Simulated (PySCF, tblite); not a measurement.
# C5H13GeN: geometry, infrared bands and NMR shifts

Wanted: the infrared bands and NMR shifts of C5H13GeN (`C[C@@H]1NCC[CH2][GeH2]1`), by calculation.

Programs: tblite 0.8.0 and PySCF 2.14.0, with density-fitted response routines of our own. Each step states its level of theory. These are calculated values for one molecule in the gas phase, unless marked as measured. Atoms count from 0, in the outputs and in this text.

## Step 1: Starting geometry

20 atoms, charge 0, multiplicity 1; geometry from: force field or distance geometry start.

Bonds of the start (Å): C0–C1 1.54, C1–N2 1.47, N2–C3 1.48, C3–C4 1.52, C4–C5 1.53, C5–Ge6 1.95, Ge6–C1 1.94, C0–H7 1.12, C0–H8 1.11, C0–H9 1.10, C1–H10 1.12, N2–H11 1.04, C3–H12 1.12, C3–H13 1.12, C4–H14 1.11, C4–H15 1.11, C5–H16 1.12, C5–H17 1.10, Ge6–H18 1.54, Ge6–H19 1.55.

## Step 2: Relaxing the molecule with GFN2-xTB

The job: settings as JSON, then the geometry in Å.

```
{"job": {"kind": "relax", "xc": "GFN2-xTB", "basis": "xTB"}, "charge": 0, "multiplicity": 1}
C      2.546700     0.086000     0.134800
C      1.044500     0.094800     0.467100
N      0.472200    -1.234800     0.203400
C     -0.963500    -1.281200     0.559100
C     -1.841700    -0.590400    -0.476800
C     -1.724100     0.934300    -0.425900
Ge     0.145300     1.447100    -0.598900
H      2.981000     1.096900     0.331200
H      3.078000    -0.653500     0.770100
H      2.686400    -0.177700    -0.928000
H      0.927100     0.346500     1.551400
H      0.956900    -1.935200     0.800300
H     -1.279800    -2.354200     0.620400
H     -1.134300    -0.858800     1.576800
H     -1.568200    -0.939000    -1.497900
H     -2.905600    -0.861700    -0.294300
H     -2.104900     1.309600     0.552700
H     -2.306600     1.392300    -1.244600
H      0.581900     1.319900    -2.070300
H      0.403400     2.869800    -0.033600
```

On the command line:

```bash
OMP_NUM_THREADS=1 python probes_run.py task.json out
```

The driver reads the jobs from task.json and runs them one after another.

**Question.** This job is followed by: GFN2-xTB harmonic vibrations, gas phase; GIAO PBE0/pcSseg-1 NMR shielding, non-relativistic, gas phase. Predict these results of the whole session: strongest single infrared mode (GFN2-xTB); zero-point energy (GFN2-xTB); ¹³C shifts against TMS (PBE0/pcSseg-1); ¹H shifts against TMS (PBE0/pcSseg-1, means over atoms taken as alike); ¹⁵N shifts against NH3 (PBE0/pcSseg-1); ⁷³Ge shifts against GeMe4 (PBE0/pcSseg-1).

**Answer**, as computed:

| quantity | value |
| --- | --- |
| strongest single infrared mode (GFN2-xTB) | 2008 cm⁻¹, 476 km/mol |
| zero-point energy (GFN2-xTB) | 105.5 kcal/mol |
| ¹³C shifts against TMS (PBE0/pcSseg-1) | 56.2, 52.9, 32.5, 23.0, 14.1 ppm |
| ¹H shifts against TMS (PBE0/pcSseg-1, means over atoms taken as alike) | 3.90, 3.58, 3.19, 2.77, 2.57, 1.97, 1.77, 1.38, 1.30, 0.99, 0.78 ppm |
| ¹⁵N shifts against NH3 (PBE0/pcSseg-1) | 73.2 ppm |
| ⁷³Ge shifts against GeMe4 (PBE0/pcSseg-1) | -158 ppm |

What this shows: Over 77 steps the energy fell by 0.230 eV; of the close pairs, C1–Ge6 changed most, 1.943 to 1.994 Å. No mode is imaginary among the 54: a minimum at this level. The strongest single mode, at 2008 cm⁻¹, moves mainly H18. Unscaled tight-binding wavenumbers are off by several per cent, some by more. Its intensities can rank the bands wrongly. The most deshielded carbon is C3 (sp3 CH2 bonded to N), at 56.2 ppm: pulled downfield by the heteroatom. At PBE0/pcSseg-1: Shielding is most anisotropic at Ge6 (span 171 ppm, paramagnetic term -1266 ppm). Spin-orbit coupling is left out, which matters for shieldings and couplings at and beside the heavy atoms.

Wall time with 20 atoms in the input: PBE0/pcSseg-1 NMR shielding in PySCF, 74 s, on one thread of Arm Neoverse N1. The hosts were shared with other jobs.
